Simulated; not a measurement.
# AlSi23HO48 defect cell: relaxing the atoms and phonons

The task, for AlSi23HO48 defect cell: 2 runs in a chain (relaxing the atoms and phonons).

Program: an electronic-structure code. Level of theory: DFT PBE, scalar-relativistic, plane waves, PAW. These are calculated values, not measurements.

## Step 1: Starting point

The structure is triclinic, space group P1 (No. 1). Conventional cell: a = 9.832 Å, b = 9.832 Å, c = 10.818 Å, α = 90.00°, β = 90.00°, γ = 120.00°. H (site symmetry 1) has 1 O at 0.97 Å as nearest neighbours. O (site symmetry 1) has 1 H at 0.97 Å as nearest neighbours. Al (site symmetry 1) is surrounded by 4 O at 1.61 Å. Si (site symmetry 1) has 4 O at 1.61 Å as nearest neighbours. Around O (site symmetry 1) lie 1 Al at 1.61 Å and 1 Si at 1.61 Å. Around O (site symmetry 1) lie 2 Si at 1.61 Å. Only part of the 73 independent sites is listed.

Structure file:

```cif
data_structure
_symmetry_space_group_name_H-M 'P 1'
_symmetry_Int_Tables_number 1
_cell_length_a 9.8316
_cell_length_b 9.8316
_cell_length_c 10.8182
_cell_angle_alpha 90.000
_cell_angle_beta 90.000
_cell_angle_gamma 120.000
_cell_volume 905.60
loop_
_atom_site_label
_atom_site_type_symbol
_atom_site_fract_x
_atom_site_fract_y
_atom_site_fract_z
_atom_site_occupancy
H1 H 0.37601 0.86292 0.15316 1
O1 O 0.29290 0.86600 0.10717 1
Al1 Al 0.26515 0.00000 0.16667 1
Si1 Si 0.23485 0.73485 0.00000 1
O2 O 0.42690 0.13400 0.22617 1
O3 O 0.63400 0.92690 0.27383 1
O4 O 0.42690 0.63400 0.22617 1
O5 O 0.36600 0.79290 0.39283 1
O6 O 0.20710 0.57310 0.05950 1
Si2 Si 0.50000 0.76515 0.33333 1
O7 O 0.36600 0.79290 0.89283 1
O8 O 0.70710 0.07310 0.05950 1
O9 O 0.13400 0.92690 0.27383 1
Si3 Si 0.26515 0.50000 0.16667 1
Si4 Si 0.76515 0.00000 0.16667 1
O10 O 0.20710 0.07310 0.05950 1
O11 O 0.07310 0.70710 0.94050 1
O12 O 0.57310 0.20710 0.94050 1
O13 O 0.57310 0.70710 0.94050 1
Si5 Si 0.00000 0.76515 0.33333 1
O14 O 0.92690 0.63400 0.22617 1
O15 O 0.13400 0.42690 0.27383 1
Si6 Si 0.50000 0.76515 0.83333 1
Si7 Si 0.73485 0.23485 0.00000 1
Si8 Si 0.23485 0.73485 0.50000 1
Si9 Si 0.50000 0.26515 0.33333 1
O16 O 0.07310 0.70710 0.44050 1
O17 O 0.79290 0.86600 0.10717 1
O18 O 0.57310 0.20710 0.44050 1
O19 O 0.57310 0.70710 0.44050 1
O20 O 0.29290 0.36600 0.10717 1
Si10 Si 0.73485 0.73485 0.00000 1
O21 O 0.79290 0.36600 0.10717 1
O22 O 0.63400 0.92690 0.77383 1
O23 O 0.92690 0.13400 0.22617 1
Si11 Si 0.00000 0.76515 0.83333 1
Si12 Si 0.23485 0.23485 0.00000 1
Si13 Si 0.50000 0.26515 0.83333 1
O24 O 0.13400 0.92690 0.77383 1
O25 O 0.63400 0.42690 0.27383 1
O26 O 0.29290 0.86600 0.60717 1
O27 O 0.36600 0.29290 0.39283 1
O28 O 0.20710 0.57310 0.55950 1
O29 O 0.36600 0.29290 0.89283 1
Si14 Si 0.73485 0.23485 0.50000 1
O30 O 0.42690 0.13400 0.72617 1
Si15 Si 0.76515 0.50000 0.16667 1
O31 O 0.86600 0.29290 0.39283 1
O32 O 0.70710 0.07310 0.55950 1
O33 O 0.42690 0.63400 0.72617 1
O34 O 0.86600 0.29290 0.89283 1
O35 O 0.86600 0.79290 0.39283 1
O36 O 0.70710 0.57310 0.05950 1
O37 O 0.20710 0.07310 0.55950 1
O38 O 0.86600 0.79290 0.89283 1
Si16 Si 0.00000 0.26515 0.33333 1
O39 O 0.13400 0.42690 0.77383 1
Si17 Si 0.26515 0.00000 0.66667 1
Si18 Si 0.73485 0.73485 0.50000 1
Si19 Si 0.23485 0.23485 0.50000 1
O40 O 0.07310 0.20710 0.94050 1
O41 O 0.92690 0.63400 0.72617 1
Si20 Si 0.26515 0.50000 0.66667 1
Si21 Si 0.00000 0.26515 0.83333 1
Si22 Si 0.76515 0.00000 0.66667 1
O42 O 0.63400 0.42690 0.77383 1
O43 O 0.07310 0.20710 0.44050 1
O44 O 0.79290 0.86600 0.60717 1
O45 O 0.92690 0.13400 0.72617 1
O46 O 0.29290 0.36600 0.60717 1
O47 O 0.79290 0.36600 0.60717 1
O48 O 0.70710 0.57310 0.55950 1
Si23 Si 0.76515 0.50000 0.66667 1
```

## Step 2: Relaxing the atoms: AlSi23HO48 defect cell, no spin

File input.yaml:

```yaml
crystal:
  lattice:
    - [9.8316, 0.0, 0.0]
    - [-4.9158, 8.51441536, 0.0]
    - [0.0, 0.0, 10.8182]
  atoms:
    - { symbol: H, position: [0.37601126, 0.8629236, 0.15316186] }
    - { symbol: O, position: [0.2929, 0.866, 0.10716667] }
    - { symbol: Al, position: [0.26515, 0.0, 0.16666667] }
    - { symbol: Si, position: [0.23485, 0.73485, 0.0] }
    - { symbol: O, position: [0.4269, 0.134, 0.22616667] }
    - { symbol: O, position: [0.634, 0.9269, 0.27383333] }
    - { symbol: O, position: [0.4269, 0.634, 0.22616667] }
    - { symbol: O, position: [0.366, 0.7929, 0.39283333] }
    - { symbol: O, position: [0.2071, 0.5731, 0.0595] }
    - { symbol: Si, position: [0.5, 0.76515, 0.33333333] }
    - { symbol: O, position: [0.366, 0.7929, 0.89283333] }
    - { symbol: O, position: [0.7071, 0.0731, 0.0595] }
    - { symbol: O, position: [0.134, 0.9269, 0.27383333] }
    - { symbol: Si, position: [0.26515, 0.5, 0.16666667] }
    - { symbol: Si, position: [0.76515, 0.0, 0.16666667] }
    - { symbol: O, position: [0.2071, 0.0731, 0.0595] }
    - { symbol: O, position: [0.0731, 0.7071, 0.9405] }
    - { symbol: O, position: [0.5731, 0.2071, 0.9405] }
    - { symbol: O, position: [0.5731, 0.7071, 0.9405] }
    - { symbol: Si, position: [0.0, 0.76515, 0.33333333] }
    - { symbol: O, position: [0.9269, 0.634, 0.22616667] }
    - { symbol: O, position: [0.134, 0.4269, 0.27383333] }
    - { symbol: Si, position: [0.5, 0.76515, 0.83333333] }
    - { symbol: Si, position: [0.73485, 0.23485, 0.0] }
    - { symbol: Si, position: [0.23485, 0.73485, 0.5] }
    - { symbol: Si, position: [0.5, 0.26515, 0.33333333] }
    - { symbol: O, position: [0.0731, 0.7071, 0.4405] }
    - { symbol: O, position: [0.7929, 0.866, 0.10716667] }
    - { symbol: O, position: [0.5731, 0.2071, 0.4405] }
    - { symbol: O, position: [0.5731, 0.7071, 0.4405] }
    - { symbol: O, position: [0.2929, 0.366, 0.10716667] }
    - { symbol: Si, position: [0.73485, 0.73485, 0.0] }
    - { symbol: O, position: [0.7929, 0.366, 0.10716667] }
    - { symbol: O, position: [0.634, 0.9269, 0.77383333] }
    - { symbol: O, position: [0.9269, 0.134, 0.22616667] }
    - { symbol: Si, position: [0.0, 0.76515, 0.83333333] }
    - { symbol: Si, position: [0.23485, 0.23485, 0.0] }
    - { symbol: Si, position: [0.5, 0.26515, 0.83333333] }
    - { symbol: O, position: [0.134, 0.9269, 0.77383333] }
    - { symbol: O, position: [0.634, 0.4269, 0.27383333] }
    - { symbol: O, position: [0.2929, 0.866, 0.60716667] }
    - { symbol: O, position: [0.366, 0.2929, 0.39283333] }
    - { symbol: O, position: [0.2071, 0.5731, 0.5595] }
    - { symbol: O, position: [0.366, 0.2929, 0.89283333] }
    - { symbol: Si, position: [0.73485, 0.23485, 0.5] }
    - { symbol: O, position: [0.4269, 0.134, 0.72616667] }
    - { symbol: Si, position: [0.76515, 0.5, 0.16666667] }
    - { symbol: O, position: [0.866, 0.2929, 0.39283333] }
    - { symbol: O, position: [0.7071, 0.0731, 0.5595] }
    - { symbol: O, position: [0.4269, 0.634, 0.72616667] }
    - { symbol: O, position: [0.866, 0.2929, 0.89283333] }
    - { symbol: O, position: [0.866, 0.7929, 0.39283333] }
    - { symbol: O, position: [0.7071, 0.5731, 0.0595] }
    - { symbol: O, position: [0.2071, 0.0731, 0.5595] }
    - { symbol: O, position: [0.866, 0.7929, 0.89283333] }
    - { symbol: Si, position: [0.0, 0.26515, 0.33333333] }
    - { symbol: O, position: [0.134, 0.4269, 0.77383333] }
    - { symbol: Si, position: [0.26515, 0.0, 0.66666667] }
    - { symbol: Si, position: [0.73485, 0.73485, 0.5] }
    - { symbol: Si, position: [0.23485, 0.23485, 0.5] }
    - { symbol: O, position: [0.0731, 0.2071, 0.9405] }
    - { symbol: O, position: [0.9269, 0.634, 0.72616667] }
    - { symbol: Si, position: [0.26515, 0.5, 0.66666667] }
    - { symbol: Si, position: [0.0, 0.26515, 0.83333333] }
    - { symbol: Si, position: [0.76515, 0.0, 0.66666667] }
    - { symbol: O, position: [0.634, 0.4269, 0.77383333] }
    - { symbol: O, position: [0.0731, 0.2071, 0.4405] }
    - { symbol: O, position: [0.7929, 0.866, 0.60716667] }
    - { symbol: O, position: [0.9269, 0.134, 0.72616667] }
    - { symbol: O, position: [0.2929, 0.366, 0.60716667] }
    - { symbol: O, position: [0.7929, 0.366, 0.60716667] }
    - { symbol: O, position: [0.7071, 0.5731, 0.5595] }
    - { symbol: Si, position: [0.76515, 0.5, 0.66666667] }
scf:
  occupations: { method: fixed }
output:
  forces: true
  stress: false
  eigenvalues: true
kpoints:
  mp_grid: { grid: [1, 1, 1] }
hamiltonian:
  xc: pbe
  pseudopotentials: { kind: paw, paw: { folder: soft_1 } }
relax:
  f_tol: 0.01
  max_steps: 100
```

The run is started by

```
$ dft run input.yaml --threads 8 --pin off --max-ram 16384MiB --backend cpu --events-out ev --progress --plain --runs-dir out
```

Standard output:

```text
Warning: RAYON_NUM_THREADS=8 ignored (pool sized by the plan → 8); use --threads N
Engine: dft, aarch64-unknown-linux-gnu
Pseudopotentials: kind: paw
Pseudopotential: H, paw, valence charge 1, recommended cutoff 420 eV (normal), <dir>
Pseudopotential: O, paw, valence charge 6, recommended cutoff 420 eV (normal), <dir>
Pseudopotential: Al, paw, valence charge 3, recommended cutoff 420 eV (normal), <dir>
Pseudopotential: Si, paw, valence charge 4, recommended cutoff 420 eV (normal), <dir>
Functional definition: PBE
  parameter kappa = 0.804
  parameter beta = 0.06672455060314922
  exchange = pbe_x(kappa = kappa, mu = beta*pi^2/3)
  correlation = pbe_c(beta = beta)
Crystal: 73 atoms, lattice volume = 905.595 Å³
Basis set: ecut = 420 eV, 17821 PW (Γ), exchange–correlation on 144×144×150 points (8 copies of the dense FFT grid, shifted against one another)
Bands: 265, of which v1, the nominal top of the filled ones, is band 192 counted from 1 (191 counted from 0)
Symmetry: 1 space group operations
Space group: P1 (ITA 1), of the structure as read, at distance tolerance 9.7e-5 Å
k-points: 1
Non-local potential: H, projectors of the file, l = 0: 2, l = 1: 1
Non-local potential: O, projectors of the file, l = 0: 2, l = 1: 2, l = 2: 1
Non-local potential: Al, projectors of the file, l = 0: 2, l = 1: 2, l = 2: 1
Non-local potential: Si, projectors of the file, l = 0: 2, l = 1: 2, l = 2: 1
PAW form: soft (Blöchl's): semilocal exchange-correlation on the pseudo side does not see the compensation charge
PAW one-centre angular grid: H, 110 points (default); XC on 64 Gauss nodes
PAW one-centre angular grid: O, 110 points (default); XC on 64 Gauss nodes
PAW one-centre angular grid: Al, 110 points (default); XC on 64 Gauss nodes
PAW one-centre angular grid: Si, 110 points (default); XC on 64 Gauss nodes
Initial density: superposition of atomic densities (chi_scale 0.1, normalization cell, long waves kept (reshape's long-wave potential 0.06 eV rms))
Initial wavefunctions: pseudopotential atomic-orbital guess
Functional: x = pbe(κ = 0.804, μ = 0.2195149727645171), c = pbe(β = 0.06672455060314922)
SCF iter   1: F=—  HF=-42536.041353 eV  |F-HF|=—  |Δ(HF+E_count)|=         —  Δρ=1.37e-1  dr2=1.52e2  ethr=3.10e-3  ⟨swp⟩=5.0  Hψ=1037  notcnv=0  defer=70
preconditioner: auto → Resta (q_TF=auto, 2.365 Å⁻¹)  ε∞=2.7  [insulator: Δε(μ)=7.323 eV  Ē_g=18.330 eV  n_scr=212 (ndim 8)  ℏωp=24.2 eV  f_vac=0.003  ε∞_Penn≈2.7]
SCF iter   2: F=—  HF=-42493.265302 eV  |F-HF|=—  |Δ(HF+E_count)|=    4.28e1  Δρ=4.45e-2  dr2=8.12e0  ethr=3.10e-3  ⟨swp⟩=4.0  Hψ=650  notcnv=0  defer=71
SCF iter   3: F=—  HF=-42492.620150 eV  |F-HF|=—  |Δ(HF+E_count)|=   6.45e-1  Δρ=2.19e-2  dr2=2.52e0  ethr=2.11e-3  ⟨swp⟩=2.0  Hψ=307  notcnv=0  defer=71
SCF iter   4: F=—  HF=-42492.696374 eV  |F-HF|=—  |Δ(HF+E_count)|=   7.62e-2  Δρ=2.32e-3  dr2=3.81e-2  ethr=6.57e-4  ⟨swp⟩=3.0  Hψ=299  notcnv=0  defer=71
SCF iter   5: F=—  HF=-42492.729382 eV  |F-HF|=—  |Δ(HF+E_count)|=   3.30e-2  Δρ=1.56e-3  dr2=1.52e-2  ethr=9.93e-6  ⟨swp⟩=3.0  Hψ=501  notcnv=0  defer=71
SCF iter   6: F=—  HF=-42492.732211 eV  |F-HF|=—  |Δ(HF+E_count)|=   2.83e-3  Δρ=2.39e-4  dr2=3.82e-4  ethr=3.95e-6  ⟨swp⟩=3.0  Hψ=395  notcnv=0  defer=71
SCF iter   7: F=—  HF=-42492.732135 eV  |F-HF|=—  |Δ(HF+E_count)|=   7.68e-5  Δρ=1.25e-4  dr2=9.70e-5  ethr=9.94e-8  ⟨swp⟩=3.0  Hψ=395  notcnv=0  defer=71
SCF iter   8: F=—  HF=-42492.732193 eV  |F-HF|=—  |Δ(HF+E_count)|=   5.81e-5  Δρ=3.48e-5  dr2=8.76e-6  ethr=2.53e-8  ⟨swp⟩=2.0  Hψ=391  notcnv=0  defer=71
SCF iter   9: F=-42492.732211 eV  HF=-42492.732210 eV  |F-HF|=1.08e-6  |Δ(HF+E_count)|=   1.68e-5  Δρ=7.90e-6  dr2=5.17e-7  ethr=6.51e-10  ⟨swp⟩=18.0  Hψ=2205  notcnv=0
SCF 1 converged in 9 iterations: F = -42492.732211 eV  dr2 = 5.17e-7
relax step   1: F+E_penalty+E_count = -42492.73221065 eV  Δ(F+E_penalty+E_count) = +0.000e0 eV  max|allowed force component| = 3.806e0 eV/Å  Δτ_max = 0.0000 Å  (9 SCF iters, dr2 threshold 2.50e-6 eV, accepted)
[... 10 lines left out ...]
[... 128 lines left out ...]
    - { symbol: O, position: [0.9400393880297224, 0.635906268101572, 0.22336366230176122] }
    - { symbol: O, position: [0.13724695655942887, 0.430461242122458, 0.27786466932951126] }
    - { symbol: Si, position: [0.49983146729034256, 0.7553116415283269, 0.8269515792187015] }
    - { symbol: Si, position: [0.7206681705267544, 0.23095284617208142, 0.0034254829988782614] }
    - { symbol: Si, position: [0.22825461849452436, 0.7274186408406527, 0.5024485288649589] }
    - { symbol: Si, position: [0.5083083216693484, 0.275838364684566, 0.33661731287989133] }
    - { symbol: O, position: [0.060844373913310434, 0.6967429298038957, 0.45019134508454073] }
    - { symbol: O, position: [0.7891490172068101, 0.8684597572459332, 0.10759409701068448] }
    - { symbol: O, position: [0.5728114437595022, 0.21643389453148243, 0.4520710321297122] }
    - { symbol: O, position: [0.5656337602918058, 0.6985847524281346, 0.44772466722633986] }
    - { symbol: O, position: [0.2932880202742004, 0.3622550782115588, 0.10685225159557564] }
    - { symbol: Si, position: [0.7324981753769657, 0.7340284717797686, 0.001616644464562795] }
    - { symbol: O, position: [0.7894117720960595, 0.36232693681255895, 0.11182705706614315] }
    - { symbol: O, position: [0.6343813075638349, 0.9217458215789864, 0.7724300790859328] }
    - { symbol: O, position: [0.921208919831747, 0.1430948800235471, 0.2181735849801406] }
    - { symbol: Si, position: [0.0027960719383754995, 0.7717980604630473, 0.838032981089916] }
    - { symbol: Si, position: [0.22766743130710196, 0.23042633390291664, -0.003849392098031636] }
    - { symbol: Si, position: [0.4930623071687987, 0.26728442928357354, 0.8323472552137356] }
    - { symbol: O, position: [0.13551309154021524, 0.9323687851816937, 0.7742406894827116] }
    - { symbol: O, position: [0.6468948791009255, 0.44612970755692083, 0.28661885275892823] }
    - { symbol: O, position: [0.2949797988562234, 0.8595755825537108, 0.6115873817765414] }
    - { symbol: O, position: [0.3654605391153462, 0.2984523878218925, 0.3908220415471943] }
    - { symbol: O, position: [0.20153934842674026, 0.5627332385269352, 0.5582752340118733] }
    - { symbol: O, position: [0.35636644106697013, 0.2990669276882061, 0.8833501889967406] }
    - { symbol: Si, position: [0.7355694894640946, 0.23683704096153385, 0.505091345381164] }
    - { symbol: O, position: [0.4298295004322393, 0.1365513762449667, 0.7224142710916982] }
    - { symbol: Si, position: [0.7699485407307299, 0.5036980981993611, 0.17176685490230792] }
    - { symbol: O, position: [0.8662841402972328, 0.29871008091611806, 0.3952315926167389] }
    - { symbol: O, position: [0.70321833821042, 0.06794277499569353, 0.5567876594290146] }
    - { symbol: O, position: [0.429872652140895, 0.6214428244833269, 0.7208300485191913] }
    - { symbol: O, position: [0.8501734865578972, 0.2844488639115387, 0.8933940888413083] }
    - { symbol: O, position: [0.8578829762521636, 0.7863566814691195, 0.3865170629011395] }
    - { symbol: O, position: [0.708181870954409, 0.5728493391030025, 0.06176600930700312] }
    - { symbol: O, position: [0.20440752515846772, 0.061993018287961124, 0.5517193452991677] }
    - { symbol: O, position: [0.8639334376174754, 0.7976035824741917, 0.8925094285565125] }
    - { symbol: Si, position: [-0.0028221224019186752, 0.2662365991448209, 0.33278815973468767] }
    - { symbol: O, position: [0.12925316994110508, 0.4311130433433235, 0.7786322299767879] }
    - { symbol: Si, position: [0.2664625871215955, -0.001922653558599837, 0.664418734464733] }
    - { symbol: Si, position: [0.7342034691792784, 0.7296243821448214, 0.5001138956643347] }
    - { symbol: Si, position: [0.22925015275288677, 0.2261447013340472, 0.4960145608527181] }
    - { symbol: O, position: [0.0615339809514829, 0.20735914375845363, 0.9455800294224378] }
    - { symbol: O, position: [0.9341892915994872, 0.632648280665895, 0.7351761876599664] }
    - { symbol: Si, position: [0.2590244413034297, 0.49011550465700604, 0.6674754938222862] }
    - { symbol: Si, position: [-0.007918304422148664, 0.26504881678199704, 0.8348736656779914] }
    - { symbol: Si, position: [0.7667028250790041, -0.0019316224369327372, 0.6641203987803755] }
    - { symbol: O, position: [0.635986632869851, 0.431223377884599, 0.7798430066407039] }
    - { symbol: O, position: [0.06426988703110648, 0.19426727258596033, 0.4356913059693735] }
    - { symbol: O, position: [0.8001258856902738, 0.865772757592224, 0.6059985101940193] }
    - { symbol: O, position: [0.9280342585605003, 0.1360858011950031, 0.7240249810750611] }
    - { symbol: O, position: [0.2788376426062997, 0.34869248699875854, 0.6111037315629292] }
    - { symbol: O, position: [0.8007888615579739, 0.3634434086910809, 0.618084507694675] }
    - { symbol: O, position: [0.7113446135269499, 0.5697677625377872, 0.5627862584841655] }
    - { symbol: Si, position: [0.7705923848206728, 0.4997912099186813, 0.6731363420672548] }
```

It took 2 min on 8 threads of Arm Neoverse N1, shared host; peak memory 1.1 GiB.

Relaxation path:

| step | energy from step 1 (eV/cell) | largest force component (eV/Å) |
| --- | --- | --- |
| 1 | 0.0000 | 3.8062 |
| 2 | -1.0819 | 2.6274 |
| 3 | -2.1298 | 0.9388 |
| 4 | -2.0421 | 4.2780 |
| 5 | -2.2732 | 0.2256 |
| 6 | -2.3024 | 0.2748 |
| 7 | -2.3287 | 0.1354 |
| 8 | -2.3466 | 0.5863 |
| 9 | -2.3717 | 0.5746 |
| 10 | -2.3906 | 0.5246 |
| 11 | -2.3990 | 0.1126 |
| 12 | -2.4053 | 0.0658 |
| 13 | -2.4064 | 0.0175 |
| 14 | -2.4065 | 0.0062 |

Step 1 is the start. Step 4 was tried and not accepted.

(Part 1 of 2 ends here.)
